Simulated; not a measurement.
# interstitial O in Si: molecular dynamics, part 2 of 3

The plan is to see whether the interstitial stays in its void or moves on. The start is relaxed first. Runs: 200 steps of 1 fs under a Nosé-Hoover thermostat at 1200 K; 100 steps of 1.5 fs under a Langevin thermostat at 1680 K. The host cell (diamond) has 16 atoms; the extra atom is the last.

DFT PBE, plane waves, PAW, scalar-relativistic, collinear spin.

## Step 6: Frames and traces

The trajectory, every 8 steps (energies from step 0); msd is the mean square displacement from the start, the centre of mass held:

```
time (fs)  T (K)  potential energy change (meV/atom)  conserved energy change (meV/atom)  msd O (Å²)  msd Si (Å²)
      0.0      0                                 0.0                                0.00       0.000        0.000
      8.0      0                                 0.0                                0.00       0.000        0.000
     16.0      0                                 0.0                                0.00       0.000        0.000
     24.0      1                                -0.1                                0.00       0.000        0.000
     32.0      1                                -0.1                                0.00       0.000        0.000
     40.0      1                                -0.1                                0.00       0.000        0.000
     48.0      1                                -0.1                                0.00       0.000        0.000
     56.0      1                                -0.1                                0.00       0.000        0.000
     64.0      1                                -0.1                                0.00       0.001        0.000
     72.0      1                                -0.1                                0.00       0.001        0.000
     80.0      1                                -0.1                                0.00       0.001        0.000
     88.0      1                                 0.0                                0.00       0.001        0.000
     96.0      1                                 0.0                                0.00       0.002        0.000
    104.0      1                                 0.0                                0.00       0.001        0.000
    112.0      1                                 0.0                                0.00       0.001        0.001
    120.0      1                                 0.0                                0.00       0.001        0.001
    128.0      2                                 0.0                                0.00       0.000        0.001
    136.0      2                                 0.0                                0.00       0.000        0.001
    144.0      3                                 0.0                                0.00       0.000        0.001
    152.0      3                                 0.1                                0.00       0.001        0.001
    160.0      3                                 0.2                                0.00       0.003        0.001
    168.0      3                                 0.3                                0.00       0.005        0.001
    176.0      3                                 0.4                                0.00       0.006        0.001
    184.0      3                                 0.5                                0.00       0.006        0.001
    192.0      4                                 0.5                                0.00       0.005        0.001
    200.0      5                                 0.5                                0.00       0.004        0.001
```

time (fs), T (K) and a bar:
```
      0.0          0 
      9.0          0 #
     17.0          0 ##
     26.0          1 ####
     35.0          1 ######
     43.0          1 ######
     52.0          1 #######
     61.0          1 ########
     70.0          1 ########
     78.0          1 #######
     87.0          1 ######
     96.0          1 ######
    104.0          1 ######
    113.0          1 #######
    122.0          2 #########
    130.0          2 ############
    139.0          3 ################
    148.0          3 ###################
    157.0          3 ###################
    165.0          3 #################
    174.0          3 ################
    183.0          3 #################
    191.0          3 #####################
    200.0          5 ##############################
```

Pair distribution over the second half of the run:

```
r (Å)  g Si–Si  g Si–O
 0.68     0.00    0.00
 0.84     0.00    0.00
 1.00     0.00    0.00
 1.16     0.00    0.00
 1.32     0.00    0.00
 1.48     0.00    0.00
 1.64     0.00    0.00
 1.80     0.00    0.00
 1.96     0.00    7.77
 2.12     0.00    0.00
 2.28     3.86    0.00
 2.44     3.10    2.35
 2.60     0.59    2.35
 2.76     0.00    0.00
 2.92     0.00    0.00
 3.08     0.00    0.00
```

First peaks of g(r) (not always the tallest), and, where a minimum follows, the mean number of second-named atoms round a first-named one up to the next minimum:

```
 pair  peak (Å)  height  minimum (Å)  neighbours
Si–Si      2.36     6.6         2.76         4.0
 Si–O      1.96     7.8         2.12         0.2
```

## Step 7: Positions and forces

Extended XYZ, with forces in eV/Å:

```xyz
17
Lattice="0.000 5.430 5.430 5.430 0.000 5.430 5.430 5.430 0.000" Properties=species:S:1:pos:R:3:forces:R:3 pbc="T T T" time_fs=33.0 T=1 dE=-0.0016
Si   -0.027    0.038   -0.027    0.007   -0.012    0.006
Si    1.224    1.566    1.223   -0.016    0.001   -0.006
Si    2.902    2.642   -0.074    0.019    0.011    0.005
Si    4.123    4.041    1.325    0.028    0.002    0.002
Si    2.622   -0.090    2.622    0.000   -0.003    0.003
Si    3.973    1.260    3.971   -0.003   -0.006    0.002
Si    5.405    2.690    2.751    0.006    0.007   -0.011
Si    6.654    3.939    4.280   -0.006   -0.007    0.004
Si   -0.072    2.643    2.901    0.005    0.006    0.016
Si    1.326    4.041    4.124    0.001    0.003    0.026
Si    2.587    5.301    2.587   -0.021   -0.019   -0.023
Si    3.938    6.652    3.936   -0.015   -0.015   -0.018
Si    2.753    2.690    5.405   -0.014    0.006    0.004
Si    4.280    3.941    6.655    0.005   -0.015   -0.007
Si    5.357    5.617    5.357    0.010    0.018    0.005
Si    6.756    6.839    6.755    0.002    0.026    0.002
O     5.938    3.223    5.937   -0.008   -0.004   -0.009
17
Lattice="0.000 5.430 5.430 5.430 0.000 5.430 5.430 5.430 0.000" Properties=species:S:1:pos:R:3:forces:R:3 pbc="T T T" time_fs=67.0 T=1 dE=-0.0017
Si   -0.024    0.039   -0.024   -0.009    0.019   -0.008
Si    1.218    1.579    1.218    0.030   -0.029    0.026
Si    2.912    2.641   -0.076   -0.014   -0.001    0.003
Si    4.130    4.041    1.325    0.000    0.003    0.003
Si    2.623   -0.091    2.624   -0.006   -0.006   -0.013
Si    3.973    1.259    3.973   -0.003   -0.002   -0.004
Si    5.406    2.692    2.753   -0.008   -0.009    0.021
Si    6.650    3.935    4.292    0.021    0.021   -0.030
Si   -0.074    2.641    2.911    0.001    0.001   -0.009
Si    1.325    4.041    4.129    0.002    0.002   -0.002
Si    2.580    5.295    2.579   -0.009   -0.011   -0.009
Si    3.930    6.645    3.929   -0.003   -0.003    0.002
Si    2.753    2.692    5.406    0.021   -0.009   -0.007
Si    4.293    3.934    6.649   -0.031    0.026    0.024
Si    5.356    5.627    5.355   -0.002   -0.011    0.001
Si    6.756    6.845    6.755    0.001    0.002    0.001
O     5.926    3.212    5.927    0.009    0.008    0.003
17
Lattice="0.000 5.430 5.430 5.430 0.000 5.430 5.430 5.430 0.000" Properties=species:S:1:pos:R:3:forces:R:3 pbc="T T T" time_fs=100.0 T=1 dE=0.0002
Si   -0.022    0.046   -0.023    0.008   -0.006    0.007
Si    1.221    1.584    1.220    0.013   -0.008    0.011
Si    2.920    2.639   -0.076   -0.029   -0.010   -0.008
Si    4.138    4.040    1.325   -0.033   -0.015   -0.014
Si    2.622   -0.094    2.622    0.006    0.008   -0.002
Si    3.971    1.256    3.973   -0.005   -0.003   -0.009
Si    5.407    2.693    2.762    0.004    0.004   -0.015
Si    6.652    3.937    4.297    0.009    0.010   -0.003
Si   -0.076    2.639    2.920   -0.010   -0.011   -0.035
Si    1.326    4.042    4.136   -0.013   -0.015   -0.027
Si    2.568    5.283    2.566    0.030    0.032    0.033
Si    3.919    6.635    3.919    0.015    0.018    0.013
Si    2.760    2.693    5.407   -0.007    0.007    0.005
Si    4.299    3.935    6.649   -0.005    0.016    0.014
Si    5.354    5.636    5.353   -0.011   -0.032   -0.008
Si    6.754    6.854    6.755   -0.012   -0.034   -0.014
O     5.920    3.206    5.919    0.041    0.038    0.050
17
Lattice="0.000 5.430 5.430 5.430 0.000 5.430 5.430 5.430 0.000" Properties=species:S:1:pos:R:3:forces:R:3 pbc="T T T" time_fs=133.0 T=2 dE=-0.0002
Si   -0.018    0.052   -0.019   -0.013   -0.044   -0.011
Si    1.229    1.585    1.229   -0.023   -0.033   -0.014
Si    2.920    2.634   -0.081   -0.004    0.013    0.001
Si    4.138    4.036    1.321   -0.004    0.018    0.008
Si    2.622   -0.096    2.619    0.012    0.014    0.021
Si    3.969    1.253    3.970    0.036    0.032    0.036
Si    5.408    2.694    2.768    0.002   -0.001   -0.041
Si    6.658    3.944    4.299   -0.017   -0.019   -0.027
Si   -0.082    2.634    2.919    0.011    0.011    0.003
Si    1.321    4.037    4.135    0.006    0.008   -0.003
Si    2.561    5.278    2.559    0.004    0.001    0.009
Si    3.910    6.628    3.912    0.020    0.015    0.013
Si    2.765    2.695    5.408   -0.039   -0.007   -0.005
Si    4.301    3.943    6.655   -0.035   -0.021   -0.010
Si    5.348    5.636    5.347    0.012   -0.003    0.003
Si    6.749    6.854    6.750    0.014   -0.005    0.007
O     5.940    3.225    5.941    0.018    0.022    0.010
17
Lattice="0.000 5.430 5.430 5.430 0.000 5.430 5.430 5.430 0.000" Properties=species:S:1:pos:R:3:forces:R:3 pbc="T T T" time_fs=167.0 T=3 dE=0.0047
Si   -0.017    0.046   -0.018   -0.004    0.039   -0.002
Si    1.235    1.575    1.237    0.016    0.009   -0.001
Si    2.915    2.630   -0.086   -0.012    0.003    0.020
Si    4.133    4.034    1.318   -0.006   -0.006    0.010
Si    2.629   -0.090    2.624    0.020    0.026    0.033
Si    3.978    1.260    3.979   -0.010    0.001   -0.024
Si    5.410    2.696    2.762   -0.007   -0.006    0.028
Si    6.663    3.949    4.292    0.009    0.011   -0.003
Si   -0.087    2.629    2.916    0.012    0.008   -0.021
Si    1.317    4.033    4.130    0.015    0.007    0.004
Si    2.555    5.273    2.554    0.011    0.013    0.010
Si    3.905    6.624    3.906    0.004    0.005    0.013
Si    2.760    2.697    5.409    0.035   -0.008   -0.004
Si    4.291    3.948    6.662    0.008    0.018    0.003
Si    5.343    5.631    5.340    0.007   -0.015    0.021
Si    6.746    6.849    6.745    0.004   -0.004    0.012
O     5.981    3.268    5.981   -0.100   -0.102   -0.099
17
Lattice="0.000 5.430 5.430 5.430 0.000 5.430 5.430 5.430 0.000" Properties=species:S:1:pos:R:3:forces:R:3 pbc="T T T" time_fs=200.0 T=5 dE=0.0083
Si   -0.016    0.046   -0.016    0.033   -0.044    0.034
Si    1.248    1.559    1.248   -0.056    0.046   -0.040
Si    2.903    2.627   -0.087    0.030    0.013    0.009
Si    4.124    4.030    1.316    0.042    0.001   -0.023
Si    2.647   -0.072    2.645   -0.061   -0.057   -0.053
Si    3.993    1.275    3.989   -0.001   -0.008    0.013
Si    5.414    2.698    2.758    0.036    0.039   -0.037
Si    6.673    3.958    4.277   -0.036   -0.037    0.045
Si   -0.089    2.626    2.902    0.016    0.018    0.031
Si    1.315    4.029    4.125   -0.025   -0.015    0.033
Si    2.550    5.269    2.551    0.026    0.016    0.025
Si    3.900    6.622    3.903    0.038    0.031    0.018
Si    2.761    2.697    5.410   -0.041    0.040    0.041
Si    4.276    3.961    6.673    0.049   -0.056   -0.041
Si    5.339    5.619    5.337    0.011    0.035    0.014
Si    6.742    6.840    6.740   -0.005    0.038   -0.014
O     5.976    3.265    5.975   -0.057   -0.061   -0.054
```

Reading of run 1. Against a set 1200 K the second half averages 2 K with a spread of 1 K (in equilibrium 17 atoms would scatter by about 245 K, over a far longer run). The atoms start at rest, and a Nosé-Hoover thermostat can only scale motion that exists, so heating is slow. The conserved energy strays from its start by at most 0.00 meV/atom, 0.4 % of the mean kinetic energy, which is good for a step of 1 fs. No atom gets farther than 0.08 Å from its start, with the drift of the whole removed, against a typical distance of 2.3 Å between sites at the start. The interstitial O17 strays up to 0.08 Å from where this run began and ends 0.06 Å from it (the host's drift taken out), so it has kept its site.

## Step 8: Run 2

100 steps of 1.5 fs under a Langevin thermostat at 1680 K, starting from the last frame of an earlier run, with new velocities.

The input, input.yaml:

```yaml
accuracy: low
crystal:
  lattice:
    - [0.0, 5.43, 5.43]
    - [5.43, 0.0, 5.43]
    - [5.43, 5.43, 0.0]
  atoms:
    - { symbol: Si, position: [0.00418834, -0.00709209, 0.00421773] }
    - { symbol: Si, position: [0.14346736, 0.0863035, 0.14359631] }
    - { symbol: Si, position: [-0.03343751, 0.01741456, 0.51724334] }
    - { symbol: Si, position: [0.11253877, 0.12981746, 0.62968481] }
    - { symbol: Si, position: [-0.00683477, 0.49387531, -0.00638745] }
    - { symbol: Si, position: [0.11703691, 0.61753012, 0.11780298] }
    - { symbol: Si, position: [0.00388101, 0.50406975, 0.49294511] }
    - { symbol: Si, position: [0.14388797, 0.64384588, 0.58502659] }
    - { symbol: Si, position: [0.51724893, 0.01726206, -0.03371011] }
    - { symbol: Si, position: [0.62977605, 0.12980016, 0.11228632] }
    - { symbol: Si, position: [0.48535715, -0.01549337, 0.48508144] }
    - { symbol: Si, position: [0.60998136, 0.10882742, 0.60944185] }
    - { symbol: Si, position: [0.49230748, 0.5040804, 0.00440352] }
    - { symbol: Si, position: [0.58549779, 0.64345648, 0.14392484] }
    - { symbol: Si, position: [0.5172917, 0.46559171, 0.51759407] }
    - { symbol: Si, position: [0.62964153, 0.61167513, 0.63002519] }
    - { symbol: O, position: [0.3005375, 0.79983532, 0.30080707], spin: 1.0 }
magnetization:
  spin_polarized: true
basis:
  ecutwfc: 420.0
kpoints:
  mp_grid: { grid: [2, 2, 2] }
hamiltonian:
  xc: pbe
  pseudopotentials: { kind: paw, paw: { folder: soft_1 } }
scf:
  occupations: { method: fermi_dirac, width: 0.05 }
  lower_state_search: "off"
md:
  timestep: 1.5
  n_steps: 100
  ensemble: nvt_langevin
  temperature: 1680.0
  initial_velocities: maxwell_boltzmann
  seed: 779675
  friction: 0.005
```

Command:

```sh
$ dft run input.yaml --threads 1 --pin off --max-ram 3072MiB --backend cpu --events-out ev --progress --plain --runs-dir out
```

The log of the run, shortened:

```text
Warning: md: disabling space-group detection — thermal motion breaks the input geometry's symmetry, so no spatial operation reduces the k-mesh or symmetrises the density; time reversal is kept, so that k and −k are solved as one point where they differ and the mesh holds both, and exact [...]
Warning: RAYON_NUM_THREADS=1 ignored (pool sized by the plan → 1); use --threads N
[...]
Pseudopotentials: kind: paw
Pseudopotential: Si, paw, valence charge 4, recommended cutoff 420 eV (normal), <dir>
Pseudopotential: O, paw, valence charge 6, recommended cutoff 420 eV (normal), <dir>
Functional definition: PBE
[...]
Crystal: 17 atoms, lattice volume = 320.206 Å³
[...]
WARN: the starting moments were not kept: the SCF closed with an absolute magnetisation of 3.6e-6 μB, where they sum to 1 μB in size (1 site). That is at most 0.1 of that sum. Measured as dr2_m measures the in/out step, that magnetisation stands 1.0e-12 eV from none, at or under the [...]
md step     0: t =     0.00 fs  T =  1581.2 K  F+E_penalty+E_count = -10736.64478559 eV  E_kin = 3.474509 eV  (15 SCF iters)
[...]
Starting moments: Σ|m| = 1 μB on 1 of 17 sites; this step starts from the density that it was given
[...]
SCF iter   1: F=—  HF=-10736.611694 eV  |F-HF|=—  |Δ(HF+E_count)|=         —  Δρ=1.50e-3 (↑1.50e-3 ↓1.11e-3)  dr2=1.36e-2  dr2_m=2.18e-3  M=-0.000 μB ∫|m|=0.009 μB  β_m=0.30  ethr=1.57e-5  ⟨swp⟩=4.8  Hψ=4960  notcnv=0  defer=1
[...]
spin=Collinear: Resta preconditioning applied to the charge; magnetization (m = ρ↑ − ρ↓) channel mixes plain (no charge-response kernel on spin).
```

## Step 9: The log goes on: dynamics from the last frame of the run before

Output, continued, shortened:

```text
SCF iter   2: F=—  HF=-10736.610554 eV  |F-HF|=—  |Δ(HF+E_count)|=   1.14e-3  Δρ=1.06e-3 (↑1.06e-3 ↓8.02e-4)  dr2=5.99e-3  dr2_m=1.19e-3  M=-0.000 μB ∫|m|=0.006 μB  β_m=0.62  ethr=1.57e-5  ⟨swp⟩=1.0  Hψ=864  notcnv=0  defer=1
[...]
md step     1: t =     1.50 fs  T =  1526.2 K  F+E_penalty+E_count = -10736.61019475 eV  E_kin = 3.353626 eV  (8 SCF iters)
[...]
  atom   3  Si     0.38160482    -0.14728346     0.03266438
  atom   4  Si    -1.00456626    -0.01987433    -1.79648367
  atom   5  Si     1.48246006    -1.12781885    -0.71420033
  atom   6  Si     0.02576456     0.29111077     1.30610294
  atom   7  Si     0.25922386     0.52913641     1.99649158
  atom   8  Si    -0.58306189    -2.49568197    -0.16698959
[...]
--- MD trajectory: 100 steps, t = 0.0 → 150.0 fs ---
  final state: T = 1411.8 K   F+E_penalty+E_count = -10735.96788296 eV   E_kin = 3.102253 eV
```

Run time: 20 min. Hardware: 1 thread of Arm Neoverse V2, shared host; peak memory 0.66 GiB.

## Step 10: What the atoms did

The trajectory, every 6 steps (energies from step 0); msd is the mean square displacement from the start, the centre of mass held:

```
time (fs)  T (K)  potential energy change (meV/atom)  msd O (Å²)  msd Si (Å²)
      0.0   1581                                 0.0       0.000        0.000
      9.0   1244                                67.0       0.028        0.010
     18.0    751                               142.4       0.121        0.027
     27.0    949                               123.6       0.249        0.041
     36.0   1037                               101.8       0.394        0.055
     45.0    806                               123.5       0.530        0.072
     54.0    834                               133.5       0.619        0.089
     63.0    868                               136.1       0.662        0.109
     72.0    670                               140.6       0.688        0.124
     81.0    794                               122.4       0.714        0.130
     90.0    973                                98.6       0.826        0.133
     99.0    956                               110.6       1.009        0.140
    108.0    912                               114.2       1.235        0.148
    117.0   1172                                93.1       1.642        0.155
    126.0   1101                                80.9       2.214        0.156
    135.0   1218                                49.2       2.783        0.154
    144.0   1323                                36.9       3.386        0.153
    150.0   1412                                39.8       3.909        0.150
```

time (fs), T (K) and a bar:
```
      0.0       1581 ##############################
      6.0       1410 ########################
     13.5        883 #######
     19.5        781 ####
     25.5        893 ########
     33.0       1092 ##############
     39.0        939 #########
     45.0        806 #####
     52.5        883 #######
     58.5        899 ########
     64.5        796 ####
     72.0        670 
     78.0        658 
     85.5        782 ####
     91.5       1071 #############
     97.5        976 ##########
    105.0        914 ########
    111.0        997 ###########
    117.0       1172 #################
    124.5       1137 ################
    130.5       1103 ##############
    136.5       1235 ###################
    144.0       1323 ######################
    150.0       1412 ########################
```

Pair distribution over the second half of the run:

```
r (Å)  g Si–Si  g Si–O
 0.68     0.00    0.00
 0.84     0.00    0.00
 1.00     0.00    0.00
 1.16     0.00    0.00
 1.32     0.00    0.00
 1.48     0.00    0.00
 1.64     0.00    1.52
 1.80     0.00    4.76
 1.96     0.00    0.93
 2.12     0.44    0.57
 2.28     3.25    0.40
 2.44     3.20    0.13
 2.60     0.52    0.73
 2.76     0.06    0.92
 2.92     0.04    1.52
 3.08     0.07    1.34
```

First peaks of g(r) (not always the tallest), and, where a minimum follows, the mean number of second-named atoms round a first-named one up to the next minimum:

```
 pair  peak (Å)  height  minimum (Å)  neighbours
Si–Si      2.36     3.9            -           -
 Si–O      1.80     4.8         2.44         0.2
```

(Continued in part 3 of 3.)
